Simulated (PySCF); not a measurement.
# C₄H₉B: core binding energies at several levels of theory, part 2 of 3

PySCF 2.14.0. Atoms count from 0.

**6. Core-electron binding energies: PBE, X2C**

Job settings and geometry (Å):

```
{"job": {"kind": "xps", "xc": "PBE"}, "charge": 0, "multiplicity": 1}
B      0.575320     1.660828    -0.262488
C      0.624832     0.176015     0.169693
C      1.429721    -0.147261     1.204186
C     -0.195617    -0.872686    -0.540446
C     -1.687749    -0.731838    -0.256433
H     -0.078743     2.015762    -1.218937
H      1.213398     2.485488     0.352248
H      1.543749    -1.180207     1.558343
H      2.009638     0.617746     1.729611
H     -0.028482    -0.782552    -1.626990
H      0.145070    -1.882471    -0.254755
H     -1.900725    -0.871410     0.814885
H     -2.274440    -1.473071    -0.819894
H     -2.052644     0.268475    -0.539599
```

With the program's defaults for keys left out, this is: delta-SCF UKS PBE, pcX-2 on the ionised atom, pcseg-1 elsewhere, spin-free X2C.

Output:

```text
ground state, core basis on atom 0 (B), 146 functions
  cycle   1  E = -182.35007334  |g| = 4.66e-01
  cycle   2  E = -182.24616776  |g| = 7.59e-01
  cycle   3  E = -182.40773630  |g| = 1.91e-01
  cycle   4  E = -182.41727806  |g| = 5.60e-02
  cycle   5  E = -182.41815631  |g| = 1.63e-02
  cycle   6  E = -182.41824354  |g| = 3.40e-03
  cycle   7  E = -182.41824696  |g| = 1.07e-03
  cycle   8  E = -182.41824575  |g| = 2.42e-04
  E(ground) = -182.41860941 Eh
hole in B 1s of atom 0
  cycle   1  E = -174.83587103  |g| = 1.17e+00
  cycle   2  E = -172.85007145  |g| = 2.03e+00
  cycle   3  E = -175.10786267  |g| = 4.78e-01
  cycle   4  E = -175.16781645  |g| = 3.86e-01
  cycle   5  E = -175.23252739  |g| = 2.13e-01
  cycle   6  E = -175.26057648  |g| = 8.14e-02
  cycle   7  E = -175.26484800  |g| = 1.89e-02
  cycle   8  E = -175.26512585  |g| = 1.44e-02
  cycle   9  E = -175.26533148  |g| = 1.05e-02
  cycle  10  E = -175.26548196  |g| = 2.71e-03
  cycle  11  E = -175.26549085  |g| = 1.22e-03
  cycle  12  E = -175.26549173  |g| = 4.78e-04
  E(ion) = -175.26583236 Eh   <S^2> = 0.9562   hole on atom = 1.000   binding energy = 194.637 eV
ground state, core basis on atom 1 (C), 146 functions
  cycle   1  E = -182.42632574  |g| = 7.32e-02
  cycle   2  E = -182.42599854  |g| = 3.92e-02
  cycle   3  E = -182.42528945  |g| = 6.35e-02
  cycle   4  E = -182.42637510  |g| = 1.20e-02
  cycle   5  E = -182.42641834  |g| = 7.75e-04
  cycle   6  E = -182.42641810  |g| = 2.10e-04
  E(ground) = -182.42676345 Eh
hole in C 1s of atom 1
  cycle   1  E = -171.21836703  |g| = 1.53e+00
  cycle   2  E = -169.94843748  |g| = 2.21e+00
  cycle   3  E = -171.64620413  |g| = 5.48e-01
  cycle   4  E = -171.70396646  |g| = 3.78e-01
  cycle   5  E = -171.78365466  |g| = 9.22e-02
  cycle   6  E = -171.78809010  |g| = 2.20e-02
  cycle   7  E = -171.78831011  |g| = 8.75e-03
  cycle   8  E = -171.78835535  |g| = 1.42e-03
  cycle   9  E = -171.78835876  |g| = 7.48e-04
  cycle  10  E = -171.78835892  |g| = 2.80e-04
  E(ion) = -171.78869927 Eh   <S^2> = 0.7727   hole on atom = 1.000   binding energy = 289.476 eV
ground state, core basis on atom 2 (C), 146 functions
  cycle   1  E = -182.42559716  |g| = 7.51e-02
  cycle   2  E = -182.42459032  |g| = 6.41e-02
  cycle   3  E = -182.42408105  |g| = 7.57e-02
  cycle   4  E = -182.42573776  |g| = 4.59e-03
  cycle   5  E = -182.42574463  |g| = 7.70e-04
  cycle   6  E = -182.42574488  |g| = 2.37e-04
  E(ground) = -182.42609500 Eh
hole in C 1s of atom 2
  cycle   1  E = -171.19879458  |g| = 1.52e+00
  cycle   2  E = -169.76217711  |g| = 2.22e+00
  cycle   3  E = -171.66778326  |g| = 4.57e-01
  cycle   4  E = -171.70612896  |g| = 3.64e-01
  cycle   5  E = -171.77692066  |g| = 7.55e-02
  cycle   6  E = -171.77920135  |g| = 3.08e-02
  cycle   7  E = -171.77966257  |g| = 9.98e-03
  cycle   8  E = -171.77971737  |g| = 1.82e-03
  cycle   9  E = -171.77972013  |g| = 7.66e-04
  cycle  10  E = -171.77972149  |g| = 5.12e-04
  cycle  11  E = -171.77972104  |g| = 1.53e-04
  E(ion) = -171.78005645 Eh   <S^2> = 0.7748   hole on atom = 1.000   binding energy = 289.693 eV
ground state, core basis on atom 3 (C), 146 functions
  cycle   1  E = -182.42540890  |g| = 7.30e-02
  cycle   2  E = -182.42505438  |g| = 4.05e-02
  cycle   3  E = -182.42432618  |g| = 6.36e-02
  cycle   4  E = -182.42545756  |g| = 1.30e-02
  cycle   5  E = -182.42550378  |g| = 5.72e-04
  cycle   6  E = -182.42550445  |g| = 1.87e-04
  E(ground) = -182.42565872 Eh
hole in C 1s of atom 3
  cycle   1  E = -171.21417943  |g| = 1.53e+00
  cycle   2  E = -170.06094628  |g| = 2.14e+00
  cycle   3  E = -171.66368778  |g| = 4.68e-01
  cycle   4  E = -171.65802248  |g| = 4.42e-01
  cycle   5  E = -171.77036412  |g| = 6.79e-02
  cycle   6  E = -171.77263626  |g| = 1.50e-02
  cycle   7  E = -171.77276739  |g| = 4.44e-03
  cycle   8  E = -171.77277734  |g| = 1.41e-03
  cycle   9  E = -171.77277858  |g| = 3.21e-04
  E(ion) = -171.77297182 Eh   <S^2> = 0.7607   hole on atom = 1.000   binding energy = 289.874 eV
ground state, core basis on atom 4 (C), 146 functions
  cycle   1  E = -182.42503118  |g| = 7.23e-02
  cycle   2  E = -182.42497250  |g| = 2.11e-02
  cycle   3  E = -182.42488354  |g| = 2.83e-02
  cycle   4  E = -182.42506809  |g| = 5.29e-03
  cycle   5  E = -182.42507673  |g| = 6.88e-04
  cycle   6  E = -182.42507676  |g| = 2.51e-04
  E(ground) = -182.42519386 Eh
hole in C 1s of atom 4
  cycle   1  E = -171.22327542  |g| = 1.52e+00
  cycle   2  E = -170.29072927  |g| = 2.00e+00
  cycle   3  E = -171.70800950  |g| = 3.79e-01
  cycle   4  E = -171.71155811  |g| = 3.23e-01
  cycle   5  E = -171.77190781  |g| = 8.42e-02
  cycle   6  E = -171.77560472  |g| = 2.54e-02
  cycle   7  E = -171.77593969  |g| = 4.74e-03
  cycle   8  E = -171.77594926  |g| = 1.64e-03
  cycle   9  E = -171.77595198  |g| = 4.14e-04
  E(ion) = -171.77610649 Eh   <S^2> = 0.7606   hole on atom = 1.000   binding energy = 289.776 eV
```

Run time: 17 s. Hardware: 1 thread of Arm Neoverse V2, shared host; peak memory 0.57 GiB.

Binding energies by hole, beside the orbital energy of the ground state; the difference holds orbital relaxation and, for a density functional, its self-interaction error:

```csv
hole,stands for,environment,ΔSCF (eV),−ε (eV),⟨S²⟩
B1s on B0,B0,"boron bonded to C, 2 H",194.64 (doubtful),177.0,0.956
C1s on C1,C1,fully substituted alkene carbon,289.48,269.1,0.773
C1s on C2,C2,terminal =CH2 carbon,289.69,269.6,0.775
C1s on C3,C3,allylic sp3 CH2,289.87,269.2,0.761
C1s on C4,C4,methyl carbon,289.78,268.9,0.761
```

Doubtful: the ion did not converge, its hole moved, or its ⟨S²⟩ is well above 0.75.

**7. Core holes by ΔSCF: HF, X2C**

Same as in step 6 but for these lines:

```diff
@@ -1,2 +1,2 @@
-{"job": {"kind": "xps", "xc": "PBE"}, "charge": 0, "multiplicity": 1}
+{"job": {"kind": "xps", "xc": "HF"}, "charge": 0, "multiplicity": 1}
 B      0.575320     1.660828    -0.262488
```

With the program's defaults for keys left out, this is: delta-SCF UKS HF, pcX-2 on the ionised atom, pcseg-1 elsewhere, spin-free X2C.

Output:

```text
ground state, core basis on atom 0 (B), 146 functions
  cycle   1  E = -181.32996679  |g| = 3.79e-01
  cycle   2  E = -181.38581629  |g| = 1.14e-01
  cycle   3  E = -181.39039890  |g| = 4.19e-02
  cycle   4  E = -181.39097722  |g| = 5.64e-03
  cycle   5  E = -181.39099089  |g| = 1.81e-03
  cycle   6  E = -181.39099293  |g| = 9.40e-04
  cycle   7  E = -181.39099334  |g| = 3.18e-04
  E(ground) = -181.39099334 Eh
hole in B 1s of atom 0
  cycle   1  E = -173.79241124  |g| = 1.14e+00
  cycle   2  E = -174.00855925  |g| = 6.23e-01
  cycle   3  E = -174.18192632  |g| = 1.83e-01
  cycle   4  E = -174.20011593  |g| = 3.50e-02
  cycle   5  E = -174.20166333  |g| = 1.91e-02
  cycle   6  E = -174.20309387  |g| = 1.63e-02
  cycle   7  E = -174.20413736  |g| = 1.67e-02
  cycle   8  E = -174.20377237  |g| = 1.64e-02
  cycle   9  E = -174.19937524  |g| = 1.79e-02
  cycle  10  E = -174.19899134  |g| = 1.53e-02
  cycle  11  E = -174.19889298  |g| = 9.80e-03
  cycle  12  E = -174.19899062  |g| = 3.70e-03
  cycle  13  E = -174.19900569  |g| = 1.89e-03
  cycle  14  E = -174.19901047  |g| = 7.75e-04
  cycle  15  E = -174.19900725  |g| = 1.15e-03
  cycle  16  E = -174.19900926  |g| = 2.65e-04
  E(ion) = -174.19900926 Eh   <S^2> = 0.8519   hole on atom = 1.000   binding energy = 195.704 eV
ground state, core basis on atom 1 (C), 146 functions
  cycle   1  E = -181.40175213  |g| = 2.80e-02
  cycle   2  E = -181.40184592  |g| = 4.82e-03
  cycle   3  E = -181.40185197  |g| = 2.56e-03
  cycle   4  E = -181.40185368  |g| = 4.50e-04
  E(ground) = -181.40185368 Eh
hole in C 1s of atom 1
  cycle   1  E = -170.18066986  |g| = 1.50e+00
  cycle   2  E = -170.46988659  |g| = 9.05e-01
  cycle   3  E = -170.74461062  |g| = 1.39e-01
  cycle   4  E = -170.75362647  |g| = 3.59e-02
  cycle   5  E = -170.75477166  |g| = 2.06e-02
  cycle   6  E = -170.75594117  |g| = 1.52e-02
  cycle   7  E = -170.75711063  |g| = 1.18e-02
  cycle   8  E = -170.75799899  |g| = 9.03e-03
  cycle   9  E = -170.75881872  |g| = 4.09e-03
  cycle  10  E = -170.75894053  |g| = 1.09e-03
  cycle  11  E = -170.75894418  |g| = 3.69e-04
  E(ion) = -170.75894418 Eh   <S^2> = 0.9602   hole on atom = 1.000   binding energy = 289.608 eV
ground state, core basis on atom 2 (C), 146 functions
  cycle   1  E = -181.39949084  |g| = 2.48e-02
  cycle   2  E = -181.39954317  |g| = 6.47e-03
  cycle   3  E = -181.39955153  |g| = 3.37e-03
  cycle   4  E = -181.39955422  |g| = 2.94e-04
  E(ground) = -181.39955422 Eh
hole in C 1s of atom 2
  cycle   1  E = -170.14599945  |g| = 1.49e+00
  cycle   2  E = -170.45446207  |g| = 8.98e-01
  cycle   3  E = -170.72242215  |g| = 1.27e-01
  cycle   4  E = -170.73129460  |g| = 4.17e-02
  cycle   5  E = -170.73282395  |g| = 2.34e-02
  cycle   6  E = -170.73444870  |g| = 1.54e-02
  cycle   7  E = -170.73557255  |g| = 1.19e-02
  cycle   8  E = -170.73659063  |g| = 7.92e-03
  cycle   9  E = -170.73718641  |g| = 3.37e-03
  cycle  10  E = -170.73725200  |g| = 1.02e-03
  cycle  11  E = -170.73725490  |g| = 4.13e-04
  E(ion) = -170.73725490 Eh   <S^2> = 0.9626   hole on atom = 1.000   binding energy = 290.136 eV
ground state, core basis on atom 3 (C), 146 functions
  cycle   1  E = -181.40085428  |g| = 3.00e-02
  cycle   2  E = -181.40097660  |g| = 6.71e-03
  cycle   3  E = -181.40098672  |g| = 3.51e-03
  cycle   4  E = -181.40099005  |g| = 4.83e-04
  E(ground) = -181.40099005 Eh
hole in C 1s of atom 3
  cycle   1  E = -170.16994282  |g| = 1.50e+00
  cycle   2  E = -170.51121205  |g| = 7.93e-01
  cycle   3  E = -170.72087320  |g| = 1.16e-01
  cycle   4  E = -170.72670693  |g| = 2.73e-02
  cycle   5  E = -170.72730900  |g| = 1.61e-02
  cycle   6  E = -170.72774726  |g| = 9.33e-03
  cycle   7  E = -170.72797239  |g| = 3.30e-03
  cycle   8  E = -170.72800026  |g| = 1.57e-03
  cycle   9  E = -170.72800817  |g| = 1.29e-03
  cycle  10  E = -170.72801557  |g| = 1.22e-03
  cycle  11  E = -170.72802749  |g| = 1.16e-03
  cycle  12  E = -170.72806197  |g| = 1.01e-03
  cycle  13  E = -170.72811298  |g| = 7.16e-04
  cycle  14  E = -170.72813595  |g| = 4.52e-04
  cycle  15  E = -170.72813596  |g| = 2.31e-04
  E(ion) = -170.72813596 Eh   <S^2> = 0.8109   hole on atom = 1.000   binding energy = 290.423 eV
ground state, core basis on atom 4 (C), 146 functions
  cycle   1  E = -181.39934901  |g| = 2.33e-02
  cycle   2  E = -181.39939188  |g| = 4.08e-03
  cycle   3  E = -181.39939525  |g| = 1.82e-03
  cycle   4  E = -181.39939612  |g| = 2.98e-04
  E(ground) = -181.39939612 Eh
hole in C 1s of atom 4
  cycle   1  E = -170.17702709  |g| = 1.49e+00
  cycle   2  E = -170.53826506  |g| = 7.51e-01
  cycle   3  E = -170.72293789  |g| = 1.01e-01
  cycle   4  E = -170.72736282  |g| = 2.18e-02
  cycle   5  E = -170.72795988  |g| = 1.41e-02
  cycle   6  E = -170.72835238  |g| = 7.52e-03
  cycle   7  E = -170.72849226  |g| = 2.68e-03
  cycle   8  E = -170.72850646  |g| = 1.29e-03
  cycle   9  E = -170.72851125  |g| = 9.72e-04
  cycle  10  E = -170.72851529  |g| = 8.86e-04
  cycle  11  E = -170.72852065  |g| = 8.39e-04
  cycle  12  E = -170.72853724  |g| = 7.10e-04
  cycle  13  E = -170.72855887  |g| = 4.81e-04
  cycle  14  E = -170.72857021  |g| = 2.48e-04
  E(ion) = -170.72857021 Eh   <S^2> = 0.7983   hole on atom = 1.000   binding energy = 290.368 eV
```

Wall time 16 s (1 thread of Arm Neoverse V2, shared host); peak memory 0.57 GiB.

Binding energies by hole, beside the orbital energy of the ground state; the difference holds orbital relaxation and, for a density functional, its self-interaction error:

```csv
hole,stands for,environment,ΔSCF (eV),−ε (eV),⟨S²⟩
B1s on B0,B0,"boron bonded to C, 2 H",195.70 (doubtful),206.8,0.852
C1s on C1,C1,fully substituted alkene carbon,289.61 (doubtful),305.3,0.960
C1s on C2,C2,terminal =CH2 carbon,290.14 (doubtful),306.2,0.963
C1s on C3,C3,allylic sp3 CH2,290.42,305.6,0.811
C1s on C4,C4,methyl carbon,290.37,305.4,0.798
```

Doubtful: the ion did not converge, its hole moved, or its ⟨S²⟩ is well above 0.75.

**8. X-ray photoelectron lines: SCAN, X2C**

Same as in step 7 but for these lines:

```diff
@@ -1,2 +1,2 @@
-{"job": {"kind": "xps", "xc": "HF"}, "charge": 0, "multiplicity": 1}
+{"job": {"kind": "xps", "basis": "pcX-1"}, "charge": 0, "multiplicity": 1}
 B      0.575320     1.660828    -0.262488
```

Level: delta-SCF UKS SCAN, pcX-1 on the ionised atom, pcseg-1 elsewhere, spin-free X2C.

Output:

```text
ground state, core basis on atom 0 (B), 125 functions
  cycle   1  E = -182.50954574  |g| = 4.45e-01
  cycle   2  E = -182.45889091  |g| = 6.11e-01
  cycle   3  E = -182.56504809  |g| = 1.33e-01
  cycle   4  E = -182.56943991  |g| = 4.95e-02
  cycle   5  E = -182.57014920  |g| = 1.32e-02
  cycle   6  E = -182.57020173  |g| = 3.53e-03
  cycle   7  E = -182.57020540  |g| = 1.06e-03
  cycle   8  E = -182.57020672  |g| = 3.77e-04
  E(ground) = -182.58006869 Eh
hole in B 1s of atom 0
  cycle   1  E = -174.97100862  |g| = 1.15e+00
  cycle   2  E = -173.58146536  |g| = 1.78e+00
  cycle   3  E = -175.21056574  |g| = 4.91e-01
  cycle   4  E = -175.27997046  |g| = 3.92e-01
  cycle   5  E = -175.37832061  |g| = 1.22e-01
  cycle   6  E = -175.38763426  |g| = 5.05e-02
  cycle   7  E = -175.38990919  |g| = 2.87e-02
  cycle   8  E = -175.39086324  |g| = 2.62e-02
  cycle   9  E = -175.39183342  |g| = 2.46e-02
  cycle  10  E = -175.39271763  |g| = 1.50e-02
  cycle  11  E = -175.39293361  |g| = 5.42e-03
  cycle  12  E = -175.39299333  |g| = 3.39e-03
  cycle  13  E = -175.39300765  |g| = 1.66e-03
  cycle  14  E = -175.39300936  |g| = 7.69e-04
  cycle  15  E = -175.39301044  |g| = 2.95e-04
  E(ion) = -175.40246592 Eh   <S^2> = 1.1700   hole on atom = 1.000   binding energy = 195.313 eV
ground state, core basis on atom 1 (C), 125 functions
  cycle   1  E = -182.57190938  |g| = 3.32e-02
  cycle   2  E = -182.57139717  |g| = 5.39e-02
  cycle   3  E = -182.57208963  |g| = 1.12e-02
  cycle   4  E = -182.57211772  |g| = 6.06e-03
  cycle   5  E = -182.57212977  |g| = 8.09e-04
  cycle   6  E = -182.57212974  |g| = 1.10e-04
  E(ground) = -182.58106123 Eh
hole in C 1s of atom 1
  cycle   1  E = -171.33276795  |g| = 1.51e+00
  cycle   2  E = -170.46249784  |g| = 1.93e+00
  cycle   3  E = -171.77799599  |g| = 5.26e-01
  cycle   4  E = -171.85554248  |g| = 2.96e-01
  cycle   5  E = -171.90589375  |g| = 7.07e-02
  cycle   6  E = -171.90853636  |g| = 1.64e-02
  cycle   7  E = -171.90869995  |g| = 6.92e-03
  cycle   8  E = -171.90875660  |g| = 3.01e-03
  cycle   9  E = -171.90878051  |g| = 1.88e-03
  cycle  10  E = -171.90878992  |g| = 1.12e-03
  cycle  11  E = -171.90879375  |g| = 4.06e-04
  E(ion) = -171.91659536 Eh   <S^2> = 0.7969   hole on atom = 1.000   binding energy = 290.195 eV
ground state, core basis on atom 2 (C), 125 functions
  cycle   1  E = -182.57099947  |g| = 5.63e-02
  cycle   2  E = -182.56759311  |g| = 1.23e-01
  cycle   3  E = -182.57174077  |g| = 1.04e-02
  cycle   4  E = -182.57177234  |g| = 4.52e-03
  cycle   5  E = -182.57177860  |g| = 1.08e-03
  cycle   6  E = -182.57178011  |g| = 1.47e-04
  E(ground) = -182.58050797 Eh
hole in C 1s of atom 2
  cycle   1  E = -171.31043856  |g| = 1.50e+00
  cycle   2  E = -170.37971925  |g| = 1.92e+00
  cycle   3  E = -171.79475094  |g| = 4.46e-01
  cycle   4  E = -171.85768090  |g| = 2.60e-01
  cycle   5  E = -171.89536049  |g| = 5.39e-02
  cycle   6  E = -171.89685046  |g| = 1.06e-02
  cycle   7  E = -171.89692009  |g| = 7.60e-03
  cycle   8  E = -171.89696282  |g| = 3.42e-03
  cycle   9  E = -171.89698007  |g| = 2.04e-03
  cycle  10  E = -171.89698668  |g| = 7.00e-04
  cycle  11  E = -171.89698711  |g| = 3.91e-04
  E(ion) = -171.90487568 Eh   <S^2> = 0.7964   hole on atom = 1.000   binding energy = 290.499 eV
ground state, core basis on atom 3 (C), 125 functions
  cycle   1  E = -182.57139317  |g| = 4.86e-02
  cycle   2  E = -182.56939985  |g| = 9.35e-02
  cycle   3  E = -182.57191037  |g| = 1.45e-02
  cycle   4  E = -182.57196938  |g| = 4.31e-03
  cycle   5  E = -182.57197385  |g| = 7.80e-04
  cycle   6  E = -182.57197572  |g| = 2.05e-04
  E(ground) = -182.58040364 Eh
hole in C 1s of atom 3
  cycle   1  E = -171.32854956  |g| = 1.51e+00
  cycle   2  E = -170.58807541  |g| = 1.85e+00
  cycle   3  E = -171.80697222  |g| = 4.21e-01
  cycle   4  E = -171.82883051  |g| = 3.23e-01
  cycle   5  E = -171.88965105  |g| = 5.98e-02
  cycle   6  E = -171.89162558  |g| = 1.36e-02
  cycle   7  E = -171.89174068  |g| = 4.57e-03
  cycle   8  E = -171.89175730  |g| = 2.05e-03
  cycle   9  E = -171.89176099  |g| = 1.01e-03
  cycle  10  E = -171.89176259  |g| = 5.01e-04
  cycle  11  E = -171.89176308  |g| = 2.78e-04
  E(ion) = -171.89916929 Eh   <S^2> = 0.7691   hole on atom = 1.000   binding energy = 290.651 eV
ground state, core basis on atom 4 (C), 125 functions
  cycle   1  E = -182.57126996  |g| = 4.25e-02
  cycle   2  E = -182.57099326  |g| = 5.26e-02
  cycle   3  E = -182.57166620  |g| = 4.19e-03
  cycle   4  E = -182.57166451  |g| = 5.34e-03
  cycle   5  E = -182.57167008  |g| = 9.21e-04
  cycle   6  E = -182.57167071  |g| = 2.14e-04
  E(ground) = -182.58006533 Eh
hole in C 1s of atom 4
  cycle   1  E = -171.33797741  |g| = 1.50e+00
  cycle   2  E = -170.76671290  |g| = 1.73e+00
  cycle   3  E = -171.84058317  |g| = 3.48e-01
  cycle   4  E = -171.86054781  |g| = 2.32e-01
  cycle   5  E = -171.89142707  |g| = 6.73e-02
  cycle   6  E = -171.89402673  |g| = 1.98e-02
  cycle   7  E = -171.89423470  |g| = 4.86e-03
  cycle   8  E = -171.89425286  |g| = 2.10e-03
  cycle   9  E = -171.89425630  |g| = 9.21e-04
  cycle  10  E = -171.89425693  |g| = 5.44e-04
  cycle  11  E = -171.89425780  |g| = 3.48e-04
  E(ion) = -171.90174015 Eh   <S^2> = 0.7684   hole on atom = 1.000   binding energy = 290.572 eV
```

Wall time 25 s (1 thread of Arm Neoverse V2, shared host); peak memory 0.57 GiB.

Binding energies by hole, beside the orbital energy of the ground state; the difference holds orbital relaxation and, for a density functional, its self-interaction error:

| hole | stands for | environment | ΔSCF (eV) | −ε (eV) | ⟨S²⟩ |
| --- | --- | --- | --- | --- | --- |
| B1s on B0 | B0 | boron bonded to C, 2 H | 195.31 (doubtful) | 179.8 | 1.170 |
| C1s on C1 | C1 | fully substituted alkene carbon | 290.19 | 273.5 | 0.797 |
| C1s on C2 | C2 | terminal =CH2 carbon | 290.50 | 274.1 | 0.796 |
| C1s on C3 | C3 | allylic sp3 CH2 | 290.65 | 273.6 | 0.769 |
| C1s on C4 | C4 | methyl carbon | 290.57 | 273.3 | 0.768 |

Doubtful: the ion did not converge, its hole moved, or its ⟨S²⟩ is well above 0.75.

(Continued in part 3 of 3.)
